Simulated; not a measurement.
# PdS2: how the settings move a single-point run

Question: which choices in the input matter for PdS2? The cell is built on a prototype (3R-MoS2 type) and needn't be the phase found in nature.

Method: reference: DFT, PBE, plane waves, PAW.

## Step 1: The system as given

It takes space group R3m (No. 160, trigonal). The conventional cell has a = 3.445 Å, b = 3.445 Å, c = 14.678 Å, α = 90.00°, β = 90.00°, γ = 120.00°. Around Pd (site symmetry 3m) lie 6 S at 2.44 to 2.48 Å. Around S (site symmetry 3m) lie 3 Pd at 2.48 Å. S (site symmetry 3m) is surrounded by 3 Pd at 2.44 Å.

Coordinates:

```cif
data_structure
_symmetry_space_group_name_H-M 'R3m:H'
_symmetry_Int_Tables_number 160
_cell_length_a 3.4447
_cell_length_b 3.4447
_cell_length_c 14.6781
_cell_angle_alpha 90.000
_cell_angle_beta 90.000
_cell_angle_gamma 120.000
_cell_volume 150.84
loop_
_atom_site_label
_atom_site_type_symbol
_atom_site_symmetry_multiplicity
_atom_site_Wyckoff_symbol
_atom_site_fract_x
_atom_site_fract_y
_atom_site_fract_z
_atom_site_occupancy
Pd1 Pd 3 a 0.00000 0.00000 0.00186 1
S1 S 3 a 0.33333 0.66667 0.23388 1
S2 S 3 a 0.66667 0.33333 0.09759 1
```

## Step 2: Reference

Input file input.yaml:

```yaml
crystal:
  lattice:
    - [1.7223704982, 0.9944110708, 4.8926904123]
    - [-1.7223704982, 0.9944110708, 4.8926904123]
    - [0.0, -1.9888221416, 4.8926904123]
  atoms:
    - { symbol: Pd, position: [-0.0018610676, -0.0018610676, -0.0018610676] }
    - { symbol: S, position: [0.4327826042, 0.4327826042, 0.4327826042] }
    - { symbol: S, position: [0.2357451299, 0.2357451299, 0.2357451299] }
kpoints:
  mp_grid: { grid: [6, 6, 6] }
hamiltonian:
  xc: pbe
scf:
  occupations: { method: fermi_dirac, width: 0.02 }
  n_extra_bands: 4
output:
  forces: true
  stress: true
  eigenvalues: true
  write_density: true
  write_potential: true
  elf: true
  volumetric_format: npy
```

The run is started by

```sh
$ dft run input.yaml --threads 4 --pin off --max-ram 3686MiB --backend cpu --events-out ev --progress --plain --runs-dir out
```

Standard output (excerpt; [...] marks lines left out):

```text
Warning: RAYON_NUM_THREADS=4 ignored (pool sized by the plan → 4); use --threads N
[...]
scf.n_extra_bands = 4 over 15 filled bands (N_el = 30.0): the run solves 19 bands
[...]
Pseudopotentials: kind: paw
Pseudopotential: Pd, paw, valence charge 18, recommended cutoff 420 eV (normal), Pd.paw
Pseudopotential: S, paw, valence charge 6, recommended cutoff 420 eV (normal), S.paw
Functional definition: PBE
[...]
Crystal: 3 atoms, lattice volume = 50.280 Å³
Basis set: ecut = 420 eV, 977 PW (Γ), FFT grids on a1−a2, a2, −a2+a3, exchange–correlation on 48×72×48 points (8 copies of the dense FFT grid, shifted against one another)
Bands: 19, of which v1, the nominal top of the filled ones, is band 15 counted from 1 (14 counted from 0)
Symmetry: 6 space group operations
Space group: R3m (ITA 160), of the structure as read, at distance tolerance 3.7e-5 Å
k-points: 32 of 216 (time reversal used)
[...]
SCF iter   1: F=—  HF=-8776.452463 eV  |F-HF|=—  |Δ(HF+E_count)|=         —  Δρ=1.23e-2  dr2=4.01e-2  ethr=1.77e-3  ⟨swp⟩=5.5  Hψ=3031  notcnv=0
[...]
SCF iter   6: F=-8776.444699 eV  HF=-8776.444699 eV  |F-HF|=1.65e-9  |Δ(HF+E_count)|=   8.29e-7  Δρ=1.73e-5  dr2=7.17e-8  ethr=3.33e-10  ⟨swp⟩=6.6  Hψ=3934  notcnv=0
[...]
SCF converged after 6 iterations
Free energy (F): -8776.444699 eV
[...]
E sigma→0 (E₀):  -8776.443679 eV
Entropy (-TS):   -0.002038 eV (-0.679 meV/atom)
Fermi energy:    11.388027 eV
[...]
--- Forces (eV/Å), atoms counted from 1 ---
  atom   1  Pd    -0.00000000    -0.00000000     0.10188055
  atom   2  S     -0.00000000     0.00000000    -0.07086206
  atom   3  S      0.00000000    -0.00000000    -0.03098914
[...]
--- Stress (GPa, compression-positive) ---
        3.665753      -0.000000      -0.000000
       -0.000000       3.665753       0.000000
       -0.000000       0.000000       1.569062
  P = ⅓ Tr σ = 2.9669 GPa (29.669 kbar)
--- Band table (eV; the first three rows and the last of 32) ---
  k-point 0: bands = ["-73.7418", "-39.6482", "-39.3679", "-39.3679", "-3.9232", "-0.5262", "4.1989", "6.8173", "6.8173", "7.3276", "7.3276", "8.9239", "11.0677", "11.0677", "12.3343", "12.3676", "12.3676", "15.9537", "18.3772"]
[...]
```

Wall time 1.8 s (4 threads of Arm Neoverse N1, shared host); peak memory 0.35 GiB.

## Step 3: Changed: ecutrho_ratio 8

input.yaml, as its differences from that of step 2:

```diff
@@ -16,2 +16,3 @@
   n_extra_bands: 4
+  max_iter: 82
 output:
@@ -20,5 +21,3 @@
   eigenvalues: true
-  write_density: true
-  write_potential: true
-  elf: true
-  volumetric_format: npy
+basis:
+  ecutrho_ratio: 8
```

The run is started by

```sh
$ dft run input.yaml --threads 4 --pin off --max-ram 3686MiB --backend cpu --events-out ev --progress --plain --runs-dir out
```

Standard output (excerpt; [...] marks lines left out):

```text
Warning: RAYON_NUM_THREADS=4 ignored (pool sized by the plan → 4); use --threads N
[...]
scf.n_extra_bands = 4 over 15 filled bands (N_el = 30.0): the run solves 19 bands
[...]
[... 4 set-up lines as earlier in the session ...]
[...]
Crystal: 3 atoms, lattice volume = 50.280 Å³
Basis set: ecut = 420 eV, 977 PW (Γ), FFT grids on a1−a3, a2−a3, a3, exchange–correlation on 72×72×100 points (8 copies of the dense FFT grid, shifted against one another)
Bands: 19, of which v1, the nominal top of the filled ones, is band 15 counted from 1 (14 counted from 0)
[... 2 set-up lines as earlier in the session ...]
k-points: 32 of 216 (time reversal used)
[...]
SCF iter   6: F=-8776.444705 eV  HF=-8776.444705 eV  |F-HF|=7.09e-10  |Δ(HF+E_count)|=   8.34e-7  Δρ=1.74e-5  dr2=7.31e-8  ethr=3.33e-10  ⟨swp⟩=3.4  Hψ=2633  notcnv=0
[...]
SCF converged after 6 iterations
Free energy (F): -8776.444705 eV
[...]
E sigma→0 (E₀):  -8776.443686 eV
Entropy (-TS):   -0.002038 eV (-0.679 meV/atom)
Fermi energy:    11.388028 eV
[...]
--- Forces (eV/Å), atoms counted from 1 ---
  atom   1  Pd     0.00000000    -0.00000000     0.10187962
  atom   2  S     -0.00000000     0.00000000    -0.07086038
  atom   3  S      0.00000000    -0.00000000    -0.03099109
[...]
--- Stress (GPa, compression-positive) ---
        3.665762      -0.000000      -0.000000
       -0.000000       3.665762       0.000000
       -0.000000       0.000000       1.569066
  P = ⅓ Tr σ = 2.9669 GPa (29.669 kbar)
--- Band table (eV; the first three rows and the last of 32) ---
  k-point 0: bands = ["-73.7418", "-39.6482", "-39.3679", "-39.3679", "-3.9232", "-0.5262", "4.1989", "6.8173", "6.8173", "7.3276", "7.3276", "8.9239", "11.0677", "11.0677", "12.3343", "12.3676", "12.3676", "15.9537", "18.3772"]
[...]
```

Wall time 1.3 s (4 threads of Arm Neoverse N1, shared host); peak memory 0.37 GiB.

Changing the numerical grids leaves the energy as it was (0.0 meV/atom).

## Step 4: Changed: ecutwfc 750

input.yaml, as its differences from that of step 2:

```diff
@@ -20,5 +20,3 @@
   eigenvalues: true
-  write_density: true
-  write_potential: true
-  elf: true
-  volumetric_format: npy
+basis:
+  ecutwfc: 750
```

The run is started by

```sh
$ dft run input.yaml --threads 4 --pin off --max-ram 3686MiB --backend cpu --events-out ev --progress --plain --runs-dir out
```

Standard output (excerpt; [...] marks lines left out):

```text
Warning: RAYON_NUM_THREADS=4 ignored (pool sized by the plan → 4); use --threads N
[...]
scf.n_extra_bands = 4 over 15 filled bands (N_el = 30.0): the run solves 19 bands
[...]
[... 4 set-up lines as earlier in the session ...]
[...]
Crystal: 3 atoms, lattice volume = 50.280 Å³
Basis set: ecut = 750 eV, 2325 PW (Γ), FFT grids on a1−a3, a2−a3, a3, exchange–correlation on 64×64×96 points (8 copies of the dense FFT grid, shifted against one another)
Bands: 19, of which v1, the nominal top of the filled ones, is band 15 counted from 1 (14 counted from 0)
[... 2 set-up lines as earlier in the session ...]
k-points: 32 of 216 (time reversal used)
[...]
SCF iter   6: F=-8776.449400 eV  HF=-8776.449400 eV  |F-HF|=4.87e-9  |Δ(HF+E_count)|=   8.99e-7  Δρ=1.74e-5  dr2=6.91e-8  ethr=3.33e-10  ⟨swp⟩=3.5  Hψ=2629  notcnv=0
[...]
SCF converged after 6 iterations
Free energy (F): -8776.449400 eV
[...]
E sigma→0 (E₀):  -8776.448383 eV
Entropy (-TS):   -0.002033 eV (-0.678 meV/atom)
Fermi energy:    11.387457 eV
[...]
--- Forces (eV/Å), atoms counted from 1 ---
  atom   1  Pd    -0.00000000    -0.00000000     0.10201484
  atom   2  S     -0.00000000     0.00000000    -0.07280943
  atom   3  S      0.00000000    -0.00000000    -0.02917662
[...]
--- Stress (GPa, compression-positive) ---
        3.648885      -0.000000      -0.000000
       -0.000000       3.648885       0.000000
       -0.000000       0.000000       1.552885
  P = ⅓ Tr σ = 2.9502 GPa (29.502 kbar)
--- Band table (eV; the first three rows and the last of 32) ---
  k-point 0: bands = ["-73.7465", "-39.6504", "-39.3715", "-39.3715", "-3.9237", "-0.5267", "4.1986", "6.8170", "6.8170", "7.3279", "7.3279", "8.9235", "11.0673", "11.0673", "12.3338", "12.3667", "12.3667", "15.9530", "18.3766"]
[...]
```

It took 2.7 s on 4 threads of Arm Neoverse N1, shared host; peak memory 0.38 GiB.

Changing the cutoff moves the energy by -1.6 meV/atom. More plane waves (750 against 420 eV) lower the energy, so the reference carries about that much basis error.

## Step 5: A further run, with the input changed

input.yaml, as its differences from that of step 2:

```diff
@@ -16,2 +16,4 @@
   n_extra_bands: 4
+  convergence: { dr2_threshold: 0.0001 }
+  max_iter: 52
 output:
@@ -20,5 +22 @@
   eigenvalues: true
-  write_density: true
-  write_potential: true
-  elf: true
-  volumetric_format: npy
```

The run is started by

```sh
$ dft run input.yaml --threads 4 --pin off --max-ram 3686MiB --backend cpu --events-out ev --progress --plain --runs-dir out
```

Standard output (excerpt; [...] marks lines left out):

```text
Warning: scf.convergence.dr2_threshold = 1e-4 eV is looser than this run's default, which is 1e-7 eV or tighter. The error in the forces grows as the threshold's square root, so leave the key out unless less accurate forces are enough
Warning: output.stress: scf.convergence.dr2_threshold = 1e-4 eV is looser than the 3e-10 eV advised for a printed stress (1e-10 eV for each atom of the cell: 3). What an SCF threshold leaves in a stress goes as its square root, and in the free energy as the threshold itself, and one [...]
Warning: RAYON_NUM_THREADS=4 ignored (pool sized by the plan → 4); use --threads N
[...]
scf.n_extra_bands = 4 over 15 filled bands (N_el = 30.0): the run solves 19 bands
[...]
[... 4 set-up lines as earlier in the session ...]
[...]
Crystal: 3 atoms, lattice volume = 50.280 Å³
Basis set: ecut = 420 eV, 977 PW (Γ), FFT grids on a1−a3, a2−a3, a3, exchange–correlation on 48×48×72 points (8 copies of the dense FFT grid, shifted against one another)
[...]
[... 1 set-up line as earlier in the session ...]
k-points: 32 of 216 (time reversal used)
[...]
SCF iter   1: F=—  HF=-8776.452445 eV  |F-HF|=—  |Δ(HF+E_count)|=         —  Δρ=1.23e-2  dr2=4.00e-2  ethr=1.77e-3  ⟨swp⟩=5.4  Hψ=3024  notcnv=0
[...]
SCF iter   6: F=-8776.444699 eV  HF=-8776.444699 eV  |F-HF|=2.00e-11  |Δ(HF+E_count)|=   8.35e-7  Δρ=1.74e-5  dr2=7.38e-8  ethr=6.81e-9  ⟨swp⟩=1.8  Hψ=1748  notcnv=0
[...]
SCF converged after 6 iterations
Free energy (F): -8776.444699 eV
[...]
E sigma→0 (E₀):  -8776.443679 eV
Entropy (-TS):   -0.002038 eV (-0.679 meV/atom)
Fermi energy:    11.388027 eV
[...]
--- Forces (eV/Å), atoms counted from 1 ---
  atom   1  Pd     0.00000000    -0.00000000     0.10192076
  atom   2  S      0.00000000     0.00000000    -0.07085661
  atom   3  S     -0.00000000    -0.00000000    -0.03099851
[...]
--- Stress (GPa, compression-positive) ---
        3.666130      -0.000000      -0.000000
       -0.000000       3.666130       0.000000
       -0.000000       0.000000       1.568705
  P = ⅓ Tr σ = 2.9670 GPa (29.670 kbar)
--- Band table (eV; the first three rows and the last of 32) ---
  k-point 0: bands = ["-73.7418", "-39.6482", "-39.3679", "-39.3679", "-3.9232", "-0.5262", "4.1989", "6.8173", "6.8173", "7.3276", "7.3276", "8.9239", "11.0677", "11.0677", "12.3343", "12.3676", "12.3676", "15.9537", "18.3772"]
[...]
```

Wall time 1.3 s (4 threads of Arm Neoverse N1, shared host); peak memory 0.34 GiB.

[end of part 1 of 2]
